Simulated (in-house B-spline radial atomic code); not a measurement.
# Rf¹⁸⁺: binding energies from hole states

How much more does a second hole in Rf¹⁸⁺ cost because of the first?

Program: in-house B-spline radial atomic code version 1. Level of theory: Dirac-Hartree-Fock, average of configuration, Fermi nucleus, basis-set limit. These are calculated values, not measurements, unless marked.

## (1) The system

| Item | Value |
| --- | --- |
| element | rutherfordium (Z = 104) |
| charge | +18 |
| electrons | 86 |
| configuration | [Xe] 4f14 5d10 5f6 6s2 |
| Hamiltonian | Dirac-Coulomb |
| nucleus | Fermi, rms radius 5.953 fm |

Outer shells as boxes (Hund's rule):

[Xe] 4f14 5d10 5f6 6s2
```
[Xe] core
4f [↑↓][↑↓][↑↓][↑↓][↑↓][↑↓][↑↓]
5d [↑↓][↑↓][↑↓][↑↓][↑↓]
5f [↑ ][↑ ][↑ ][↑ ][↑ ][↑ ][  ]
6s [↑↓]
```

The boxes draw the filling by Hund's rule, which heavy ions in jj coupling don't follow; these runs average over all states of the configuration.

The configuration is taken from the isoelectronic series, and need not be the lowest at this charge.

Input settings:

```ini
Z = 104
electrons = 86.0
configuration = [Xe] 4f14 5d10 5f6 6s2
hamiltonian = dirac
method = hf
spin_polarised = False
nucleus = fermi
rms_radius = 5.953235317554127
mass_number = 267
atomic_mass = 267.121787
speed_of_light = 137.035999084
```

This reference run was done before. Its total energy is -38587.718082 hartree, and its levels are (the highest eight at most):

```csv
orbital,occupation,energy (eV),<r> (bohr)
5s1/2,2,-942.86,0.5235
5p1/2,2,-847.28,0.5364
5p3/2,4,-714.30,0.6085
5d3/2,4,-570.07,0.6442
5d5/2,6,-549.33,0.6664
6s1/2,2,-408.74,0.9884
5f5/2,2.57143,-384.24,0.7507
5f7/2,3.42857,-380.15,0.7618
```

Single holes known from earlier runs (ΔSCF): 1s 158354.4 eV, 3s 8640.45 eV, 4d3/2 1648.18 eV, 5p3/2 711.81 eV, 5f 380.50 eV, 6s 408.21 eV.

## (2) The 3s and 5p3/2 holes

In configurations, a minus sign after the shell means j = l − 1/2 and a plus sign j = l + 1/2; the count of electrons follows.

Changes to the settings of step 1:

```diff
@@ -1,4 +1,4 @@
 Z = 104
-electrons = 86.0
-configuration = [Xe] 4f14 5d10 5f6 6s2
+electrons = 84.0
+configuration = 1s2 2s2 2p6 3s1 3p6 3d10 4s2 4p6 4d10 4f14 5s2 5p-2 5p+3 5d10 5f6 6s2
 hamiltonian = dirac
```

Results of the run (chosen fields of its result record, rounded):

```text
{
  "status": "converged",
  "iterations": 9,
  "energy [hartree]": {"total": -38242.50999, "kinetic": 50605.4344662, "nuclear": -100737.388822, "coulomb": 12438.0600996, "exact_exchange": -548.615734219},
  "breit [hartree]": {"gaunt": 65.45238, "retardation": -6.756224, "frequency_dependence": -1.826074},
  "qed [hartree]": {"self_energy": 58.38493, "uehling": -17.95655, "wichmann_kroll": 1.080495},
  "recoil [hartree]": 0.04111067,
  "total_with_corrections [hartree]": -38144.0899294,
  "orbitals [hartree, bohr; first row names the columns]": [
    ["name", "occ", "eps", "<r>"],
    ["1s1/2", 2.0, -5833.122, 0.011244],
    ["2s1/2", 2.0, -1169.8265, 0.046243],
    ["2p1/2", 2.0, -1133.9877, 0.036656],
    ["2p3/2", 4.0, -869.03426, 0.048616],
    ["3s1/2", 1.0, -325.28282, 0.12132],
    ["3p1/2", 2.0, -307.84496, 0.11275],
    ["3p3/2", 4.0, -243.99524, 0.13397],
    ["3d3/2", 4.0, -218.99406, 0.11466],
    ["3d5/2", 6.0, -207.16319, 0.12064],
    ["4s1/2", 2.0, -103.29785, 0.25921],
    ["4p1/2", 2.0, -95.499797, 0.25561],
    ["4p3/2", 4.0, -77.394564, 0.29418],
    ["4d3/2", 4.0, -65.119481, 0.28575],
    ["4d5/2", 6.0, -61.940385, 0.2965],
    ["4f5/2", 6.0, -45.723967, 0.27618],
    ["4f7/2", 8.0, -44.806437, 0.28122],
    ["5s1/2", 2.0, -37.536561, 0.51616],
    ["5p1/2", 2.0, -34.110348, 0.52765],
    ["5p3/2", 3.0, -29.035143, 0.59683],
    ["5d3/2", 4.0, -23.660563, 0.62755],
    ["5d5/2", 6.0, -22.787624, 0.64909],
    ["5f5/2", 2.5714, -16.639942, 0.71518],
    ["5f7/2", 3.4286, -16.446537, 0.72595],
    ["6s1/2", 2.0, -17.057102, 0.95845]
  ],
  "sum_r [bohr^k]": {"-1": 969.0464, "1": 28.01098, "2": 15.86992},
  "energy_minus_base [hartree]": 345.208092,
  "energy_minus_base_with_corrections [hartree]": 343.786422
}
```

It took 1.4 s on 1 thread, shared host.

energy_minus_base is the energy less that of the reference run.

## (3) The 5p3/2 and 6s holes

Changes to the settings of step 2:

```diff
@@ -2,3 +2,3 @@
 electrons = 84.0
-configuration = 1s2 2s2 2p6 3s1 3p6 3d10 4s2 4p6 4d10 4f14 5s2 5p-2 5p+3 5d10 5f6 6s2
+configuration = 1s2 2s2 2p6 3s2 3p6 3d10 4s2 4p6 4d10 4f14 5s2 5p-2 5p+3 5d10 5f6 6s1
 hamiltonian = dirac
```

Result record:

```text
{
  "status": "converged",
  "iterations": 9,
  "energy [hartree]": {"total": -38545.5916029, "kinetic": 51128.8765025, "nuclear": -101743.388615, "coulomb": 12632.3462343, "exact_exchange": -563.425724355},
  "breit [hartree]": {"gaunt": 66.27782, "retardation": -6.847307, "frequency_dependence": -1.808992},
  "qed [hartree]": {"self_energy": 59.2502, "uehling": -18.23812, "wichmann_kroll": 1.096061},
  "recoil [hartree]": 0.04170515,
  "total_with_corrections [hartree]": -38445.8202284,
  "orbitals [hartree, bohr; first row names the columns]": [
    ["name", "occ", "eps", "<r>"],
    ["1s1/2", 2.0, -5826.2359, 0.011244],
    ["2s1/2", 2.0, -1164.7136, 0.046237],
    ["2p1/2", 2.0, -1128.2486, 0.03668],
    ["2p3/2", 4.0, -863.70499, 0.048655],
    ["3s1/2", 2.0, -321.30189, 0.1213],
    ["3p1/2", 2.0, -304.45344, 0.11307],
    ["3p3/2", 4.0, -241.0383, 0.13436],
    ["3d3/2", 4.0, -215.23368, 0.11515],
    ["3d5/2", 6.0, -203.5292, 0.12118],
    ["4s1/2", 2.0, -101.59932, 0.26085],
    ["4p1/2", 2.0, -93.649349, 0.25735],
    ["4p3/2", 4.0, -75.863388, 0.29634],
    ["4d3/2", 4.0, -63.483729, 0.28865],
    ["4d5/2", 6.0, -60.381017, 0.29955],
    ["4f5/2", 6.0, -44.055377, 0.28071],
    ["4f7/2", 8.0, -43.181752, 0.28582],
    ["5s1/2", 2.0, -36.826862, 0.52186],
    ["5p1/2", 2.0, -33.407739, 0.53349],
    ["5p3/2", 3.0, -28.470092, 0.60325],
    ["5d3/2", 4.0, -23.13166, 0.63685],
    ["5d5/2", 6.0, -22.288551, 0.6587],
    ["5f5/2", 2.5714, -16.2221, 0.7317],
    ["5f7/2", 3.4286, -16.04131, 0.74257],
    ["6s1/2", 1.0, -16.872789, 0.96728]
  ],
  "sum_r [bohr^k]": {"-1": 978.7267, "1": 27.53609, "2": 15.31673},
  "energy_minus_base [hartree]": 42.1264787,
  "energy_minus_base_with_corrections [hartree]": 42.0561226
}
```

Run time: 1.4 s. Hardware: 1 thread, shared host.

## (4) The 4d3/2 and 5f holes

Changes to the settings of step 3:

```diff
@@ -2,3 +2,3 @@
 electrons = 84.0
-configuration = 1s2 2s2 2p6 3s2 3p6 3d10 4s2 4p6 4d10 4f14 5s2 5p-2 5p+3 5d10 5f6 6s1
+configuration = 1s2 2s2 2p6 3s2 3p6 3d10 4s2 4p6 4d-3 4d+6 4f14 5s2 5p6 5d10 5f5 6s2
 hamiltonian = dirac
```

Result record:

```text
{
  "status": "converged",
  "iterations": 9,
  "energy [hartree]": {"total": -38511.8923492, "kinetic": 51101.3451657, "nuclear": -101603.392669, "coulomb": 12550.5516375, "exact_exchange": -560.396483314},
  "breit [hartree]": {"gaunt": 66.22926, "retardation": -6.845749, "frequency_dependence": -1.817191},
  "qed [hartree]": {"self_energy": 59.29783, "uehling": -18.24926, "wichmann_kroll": 1.096702},
  "recoil [hartree]": 0.04174938,
  "total_with_corrections [hartree]": -38412.1390071,
  "orbitals [hartree, bohr; first row names the columns]": [
    ["name", "occ", "eps", "<r>"],
    ["1s1/2", 2.0, -5827.7217, 0.011244],
    ["2s1/2", 2.0, -1166.2823, 0.046235],
    ["2p1/2", 2.0, -1129.7598, 0.036678],
    ["2p3/2", 4.0, -865.2921, 0.048651],
    ["3s1/2", 2.0, -322.71086, 0.12126],
    ["3p1/2", 2.0, -305.84592, 0.11303],
    ["3p3/2", 4.0, -242.42324, 0.13429],
    ["3d3/2", 4.0, -216.56819, 0.11522],
    ["3d5/2", 6.0, -204.94671, 0.12111],
    ["4s1/2", 2.0, -102.62253, 0.26023],
    ["4p1/2", 2.0, -94.46741, 0.25672],
    ["4p3/2", 4.0, -76.824615, 0.29512],
    ["4d3/2", 3.0, -64.441228, 0.28889],
    ["4d5/2", 6.0, -61.353519, 0.29826],
    ["4f5/2", 6.0, -44.930833, 0.27886],
    ["4f7/2", 8.0, -44.203564, 0.28393],
    ["5s1/2", 2.0, -37.458002, 0.51817],
    ["5p1/2", 2.0, -33.897205, 0.53012],
    ["5p3/2", 4.0, -28.866069, 0.59943],
    ["5d3/2", 4.0, -23.454823, 0.6301],
    ["5d5/2", 6.0, -22.681771, 0.65185],
    ["5f5/2", 2.1429, -16.501942, 0.7211],
    ["5f7/2", 2.8571, -16.340559, 0.73095],
    ["6s1/2", 2.0, -17.005862, 0.9608]
  ],
  "sum_r [bohr^k]": {"-1": 977.3809, "1": 27.87248, "2": 15.76571},
  "energy_minus_base [hartree]": 75.8257325,
  "energy_minus_base_with_corrections [hartree]": 75.7373439
}
```

Run time: 1.3 s. Hardware: 1 thread, shared host.

## (5) The 3s and 4d3/2 holes

Changes to the settings of step 4:

```diff
@@ -2,3 +2,3 @@
 electrons = 84.0
-configuration = 1s2 2s2 2p6 3s2 3p6 3d10 4s2 4p6 4d-3 4d+6 4f14 5s2 5p6 5d10 5f5 6s2
+configuration = 1s2 2s2 2p6 3s1 3p6 3d10 4s2 4p6 4d-3 4d+6 4f14 5s2 5p6 5d10 5f6 6s2
 hamiltonian = dirac
```

Result record:

```text
{
  "status": "converged",
  "iterations": 9,
  "energy [hartree]": {"total": -38206.9656298, "kinetic": 50568.4082568, "nuclear": -100604.874422, "coulomb": 12375.0811656, "exact_exchange": -545.580630098},
  "breit [hartree]": {"gaunt": 65.37964, "retardation": -6.751937, "frequency_dependence": -1.834746},
  "qed [hartree]": {"self_energy": 58.40585, "uehling": -17.95907, "wichmann_kroll": 1.080659},
  "recoil [hartree]": 0.04114155,
  "total_with_corrections [hartree]": -38108.6040863,
  "orbitals [hartree, bohr; first row names the columns]": [
    ["name", "occ", "eps", "<r>"],
    ["1s1/2", 2.0, -5834.4504, 0.011244],
    ["2s1/2", 2.0, -1171.1759, 0.046241],
    ["2p1/2", 2.0, -1135.2975, 0.036653],
    ["2p3/2", 4.0, -870.40582, 0.048611],
    ["3s1/2", 1.0, -326.42689, 0.12128],
    ["3p1/2", 2.0, -308.98316, 0.11271],
    ["3p3/2", 4.0, -245.1237, 0.1339],
    ["3d3/2", 4.0, -220.07693, 0.11473],
    ["3d5/2", 6.0, -208.32857, 0.12058],
    ["4s1/2", 2.0, -104.06129, 0.25866],
    ["4p1/2", 2.0, -96.068019, 0.25502],
    ["4p3/2", 4.0, -78.112868, 0.29302],
    ["4d3/2", 3.0, -65.838481, 0.28605],
    ["4d5/2", 6.0, -62.675786, 0.29533],
    ["4f5/2", 6.0, -46.367113, 0.27451],
    ["4f7/2", 8.0, -45.597074, 0.27954],
    ["5s1/2", 2.0, -37.942527, 0.51407],
    ["5p1/2", 2.0, -34.402686, 0.52513],
    ["5p3/2", 4.0, -29.252415, 0.5938],
    ["5d3/2", 4.0, -23.835164, 0.62244],
    ["5d5/2", 6.0, -23.037606, 0.64398],
    ["5f5/2", 2.5714, -16.772346, 0.70855],
    ["5f7/2", 3.4286, -16.600515, 0.71848],
    ["6s1/2", 2.0, -17.128068, 0.95456]
  ],
  "sum_r [bohr^k]": {"-1": 967.7723, "1": 28.16201, "2": 15.96916},
  "energy_minus_base [hartree]": 380.752452,
  "energy_minus_base_with_corrections [hartree]": 379.272265
}
```

Wall time 1.3 s (1 thread, shared host).

## (6) The 1s and 1s holes

Changes to the settings of step 5:

```diff
@@ -2,3 +2,3 @@
 electrons = 84.0
-configuration = 1s2 2s2 2p6 3s1 3p6 3d10 4s2 4p6 4d-3 4d+6 4f14 5s2 5p6 5d10 5f6 6s2
+configuration = 2s2 2p6 3s2 3p6 3d10 4s2 4p6 4d10 4f14 5s2 5p6 5d10 5f6 6s2
 hamiltonian = dirac
```

Result record:

```text
{
  "status": "converged",
  "iterations": 9,
  "energy [hartree]": {"total": -26870.2435728, "kinetic": 33454.8029192, "nuclear": -71634.9470116, "coulomb": 11782.4649537, "exact_exchange": -472.564434068},
  "breit [hartree]": {"gaunt": 23.48319, "retardation": -2.463379, "frequency_dependence": -0.1361331},
  "qed [hartree]": {"self_energy": 16.68327, "uehling": -4.423768, "wichmann_kroll": 0.2650016},
  "recoil [hartree]": 0.03596842,
  "total_with_corrections [hartree]": -26836.7994246,
  "orbitals [hartree, bohr; first row names the columns]": [
    ["name", "occ", "eps", "<r>"],
    ["2s1/2", 2.0, -1206.3635, 0.045488],
    ["2p1/2", 2.0, -1184.9909, 0.035675],
    ["2p3/2", 4.0, -900.82463, 0.047699],
    ["3s1/2", 2.0, -334.92332, 0.11899],
    ["3p1/2", 2.0, -321.088, 0.11004],
    ["3p3/2", 4.0, -252.75149, 0.13135],
    ["3d3/2", 4.0, -226.74505, 0.11226],
    ["3d5/2", 6.0, -213.94458, 0.11838],
    ["4s1/2", 2.0, -106.29199, 0.25506],
    ["4p1/2", 2.0, -99.018527, 0.24996],
    ["4p3/2", 4.0, -79.729619, 0.28849],
    ["4d3/2", 4.0, -67.034452, 0.28032],
    ["4d5/2", 6.0, -63.612274, 0.29133],
    ["4f5/2", 6.0, -46.677566, 0.2719],
    ["4f7/2", 8.0, -45.705204, 0.27706],
    ["5s1/2", 2.0, -38.451859, 0.50817],
    ["5p1/2", 2.0, -35.053657, 0.51672],
    ["5p3/2", 4.0, -29.621451, 0.587],
    ["5d3/2", 4.0, -24.085634, 0.61692],
    ["5d5/2", 6.0, -23.210861, 0.63855],
    ["5f5/2", 2.5714, -16.758498, 0.70733],
    ["5f7/2", 3.4286, -16.575561, 0.71791],
    ["6s1/2", 2.0, -17.286579, 0.94616]
  ],
  "sum_r [bohr^k]": {"-1": 688.9021, "1": 28.24641, "2": 15.79922},
  "energy_minus_base [hartree]": 11717.4745,
  "energy_minus_base_with_corrections [hartree]": 11651.0769
}
```

Wall time 1.3 s (1 thread, shared host).

## (7) Binding energies

| two holes | ΔSCF (eV) | less the two single holes (eV) |
| --- | --- | --- |
| 3s and 5p3/2 | 9393.59 | 41.33 |
| 5p3/2 and 6s | 1146.32 | 26.30 |
| 4d3/2 and 5f | 2063.32 | 34.65 |
| 3s and 4d3/2 | 10360.8 | 72.18 |
| 1s and 1s | 318848.7 | 2139.86 |

Two holes cost more than the sum of each, because the second electron leaves a more charged ion. The excess runs from 26.3 eV (5p3/2 and 6s) to 2139.9 eV (1s and 1s); it tends to be largest where both holes are compact. Values are for the free ion, measured from the vacuum level.
